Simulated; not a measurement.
# Hf2Te3: relaxation and set-up runs, part 2 of 2

The task: find the equilibrium structure of Hf2Te3, then run the references that a scan would need.

DFT LDA, scalar-relativistic, plane waves, PAW.

### Step 4. N set at the widest place of the plane, host rigid

Input file input.yaml:

```yaml
crystal:
  lattice:
    - [3.3954605868, 1.9603700838, 6.5143200402]
    - [-3.3954605868, 1.9603700838, 6.5143200402]
    - [0.0, -3.9207401676, 6.5143200402]
  atoms:
    - { symbol: Hf, position: [0.5, 0.5, 0.5] }
    - { symbol: Hf, position: [0.1603811991, 0.1603811991, 0.1603811991] }
    - { symbol: Hf, position: [0.8396188009, 0.8396188009, 0.8396188009] }
    - { symbol: Hf, position: [0.0, 0.0, 0.0] }
    - { symbol: Te, position: [0.2708050536, 0.5710021169, 0.9257666547] }
    - { symbol: Te, position: [0.5710021169, 0.9257666547, 0.2708050536] }
    - { symbol: Te, position: [0.9257666547, 0.2708050536, 0.5710021169] }
    - { symbol: Te, position: [0.0742333453, 0.7291949464, 0.4289978831] }
    - { symbol: Te, position: [0.4289978831, 0.0742333453, 0.7291949464] }
    - { symbol: Te, position: [0.7291949464, 0.4289978831, 0.0742333453] }
    - { symbol: "N", position: [0.7291949464, 0.0956645497, 0.4075666786] }
basis:
  ecutwfc: 420
kpoints:
  mp_grid: { grid: [6, 6, 6] }
hamiltonian:
  xc: lda
  pseudopotentials: { kind: paw, paw: { folder: soft_1 } }
scf:
  occupations: { method: gaussian, width: 0.15 }
output:
  forces: true
  stress: true
  eigenvalues: true
```

Launch:

```bash
$ dft run input.yaml --threads 4 --pin off --max-ram 8192MiB --backend cpu --events-out ev --progress --plain --runs-dir out
```

The log of the run, shortened:

```text
Warning: <dir> the record states the generating functional pbe (its physics header spells it `PBE`), which answers neither for hamiltonian.xc's functional nor for the lda family's — results may be inconsistent (PPs are generated against a specific XC)
[...]
Warning: RAYON_NUM_THREADS=4 ignored (pool sized by the plan → 4); use --threads N
[...]
Pseudopotentials: kind: paw
Pseudopotential: Hf, paw, valence charge 26, recommended cutoff 420 eV (normal), <dir>
Pseudopotential: Te, paw, valence charge 16, recommended cutoff 420 eV (normal), <dir>
Pseudopotential: N, paw, valence charge 5, recommended cutoff 420 eV (normal), <dir>
Functional definition: SPW92
[...]
Crystal: 11 atoms, lattice volume = 260.170 Å³
Basis set: ecut = 420 eV, 5067 PW (Γ)
Bands: 123, of which v1, the nominal top of the filled ones, is band 103 counted from 1 (102 counted from 0)
Symmetry: 1 space group operations
Space group: P1 (ITA 1), of the structure as read, at distance tolerance 6.4e-5 Å
k-points: 112 of 216 (time reversal used)
[...]
SCF iter  10: F=-103251.611050 eV  HF=-103251.611050 eV  |F-HF|=1.13e-8  |Δ(HF+E_count)|=   5.47e-8  Δρ=5.98e-6  dr2=5.63e-8  ethr=4.88e-11  ⟨swp⟩=13.9  Hψ=81294  notcnv=0
[...]
SCF converged after 10 iterations
Free energy (F): -103251.611050 eV
[...]
E sigma→0 (E₀):  -103251.581606 eV
Entropy (-TS):   -0.058888 eV (-5.353 meV/atom)
Fermi energy:    14.054480 eV
[...]
--- Forces (eV/Å), atoms counted from 1 ---
  atom   1  Hf     0.34520954     0.10468540    -0.27746125
  atom   2  Hf    -0.28699659    -0.56204667     0.00839959
  atom   3  Hf    -0.20341666     0.13588941    -0.16586037
  atom   4  Hf    -0.48900682    -0.68723278     0.68107570
  atom   5  Te     0.07079146     0.02774728     0.01614367
  atom   6  Te    -0.05705302    -0.04540680    -0.55042899
  atom   7  Te     0.12221413     0.03181646    -0.01389994
  atom   8  Te     1.57256458    -0.13874183    -0.30503779
[...]
--- Stress (GPa, compression-positive) ---
        1.351604      -0.846683       0.592037
       -0.846683       1.727833       0.274306
        0.592037       0.274306       1.898999
  P = ⅓ Tr σ = 1.6595 GPa (16.595 kbar)
--- Band table (eV; the first three rows and the last of 112) ---
[...]
```

Wall time 2.5 min (4 threads of AMD EPYC 7R43 (Zen 3), shared host); peak memory 2.5 GiB.

### Step 5. A further run, with the input changed

input.yaml, as its differences from that of step 4:

```diff
@@ -17,4 +17,2 @@
     - { symbol: "N", position: [0.7291949464, 0.0956645497, 0.4075666786] }
-basis:
-  ecutwfc: 420
 kpoints:
@@ -25,6 +23,8 @@
 scf:
-  occupations: { method: gaussian, width: 0.15 }
+  occupations: { method: cold, width: 0.15 }
+  mixing: { preconditioner: kerker_dos }
 output:
   forces: true
+  eigenvalues: true
   stress: true
-  eigenvalues: true
+total_charge: -1
```

Launch:

```bash
$ dft run input.yaml --threads 4 --pin off --max-ram 8192MiB --backend cpu --events-out ev --progress --plain --runs-dir out
```

The log of the run, shortened:

```text
Warning: <dir> the record states the generating functional pbe (its physics header spells it `PBE`), which answers neither for hamiltonian.xc's functional nor for the lda family's — results may be inconsistent (PPs are generated against a specific XC)
[...]
Warning: RAYON_NUM_THREADS=4 ignored (pool sized by the plan → 4); use --threads N
[...]
[... 5 set-up lines as earlier in the session ...]
[...]
Crystal: 11 atoms, lattice volume = 260.170 Å³
Basis set: ecut = 420 eV, 5067 PW (Γ)
Bands: 124, of which v1, the nominal top of the filled ones, is band 103 counted from 1 (102 counted from 0)
[... 2 set-up lines as earlier in the session ...]
k-points: 112 of 216 (time reversal used)
[...]
SCF converged after 14 iterations
Stability not checked: this state was not tested for a lower state beside it, because cold or Methfessel-Paxton smearing, or corrected tetrahedra, fill the levels in a way that the test cannot read (fill_not_monotonic; see scf.lower_state_search)
Free energy (F): -103237.410649 eV
[...]
E sigma→0 (E₀):  -103237.413635 eV
Entropy (-TS):   0.008959 eV (0.814 meV/atom)
Fermi energy:    14.313932 eV
[...]
--- Forces (eV/Å), atoms counted from 1 ---
  atom   1  Hf     0.35074108     0.06939906    -0.41830283
  atom   2  Hf    -0.28113871    -0.60177180    -0.14036390
  atom   3  Hf    -0.16663645     0.15378902    -0.21962700
  atom   4  Hf    -0.54763438    -0.77111766     0.86716431
  atom   5  Te     0.03450023     0.05945530     0.00711551
  atom   6  Te    -0.07482768    -0.03446535    -0.57907546
  atom   7  Te     0.13743757    -0.00228840    -0.06338043
  atom   8  Te     1.64637539    -0.11370412    -0.23559412
[...]
--- Stress (GPa, compression-positive) ---
        0.081934      -0.854670       0.657940
       -0.854671       0.746921       0.267082
        0.657940       0.267082       0.152247
  P = ⅓ Tr σ = 0.3270 GPa (3.270 kbar)
--- Band table (eV; the first three rows and the last of 112) ---
[...]
```

Run time: 3.3 min. Hardware: 4 threads of AMD EPYC 7R43 (Zen 3), shared host; peak memory 2.6 GiB.

### Step 6. Can this result be trusted?

The run converged and reported no error, with warnings (pseudo functional mismatch). Its log warns: «<dir> the record states the generating functional pbe (its physics header spells it `PBE`) ...»

The suspect setting: total_charge is -1. The net charge is not the one intended, so the run treats another number of electrons.

The way back: delete total_charge (the default then holds).

```csv
run,ending,energy change,pressure (GPa),gap (eV),force (eV/Å),cycles,time
step 4,converged,-,1.7,0.00,2.16,10,2.5 min
altered,converged,not comparable,0.3,0.00,2.27,14,3.3 min
```

After a change of charge the difference of the totals has no physical meaning; the pressure goes from 1.7 to 0.3 GPa and the largest force goes from 2.16 to 2.27 eV/Å. The smearing changed too.

### Step 7. What came out

This closing draws on all 2 parts. Changes of volume or cell count from the first structure of part 1.

| quantity | value |
| --- | --- |
| relaxed cell (conventional) | a = 6.791 Å, b = 6.791 Å, c = 19.543 Å, α = 90.00°, β = 90.00°, γ = 120.00° |
| space group (0.01 Å) | R-3 (No. 148) |
| volume | 26.02 Å³/atom |
| gap on the mesh | none (metal) |
| step 5, run with occupations.method cold, preconditioner kerker_dos, total_charge -1, ecutwfc left out (against step 4) | converged, 14 SCF cycles; not a sound result |

**Reading.** The relaxed volume is 7.2 % smaller than at the start. The runs treat Hf, Te without spin-orbit coupling. The final runs have no spin polarisation, so no magnetic state was tried and one may lie lower.
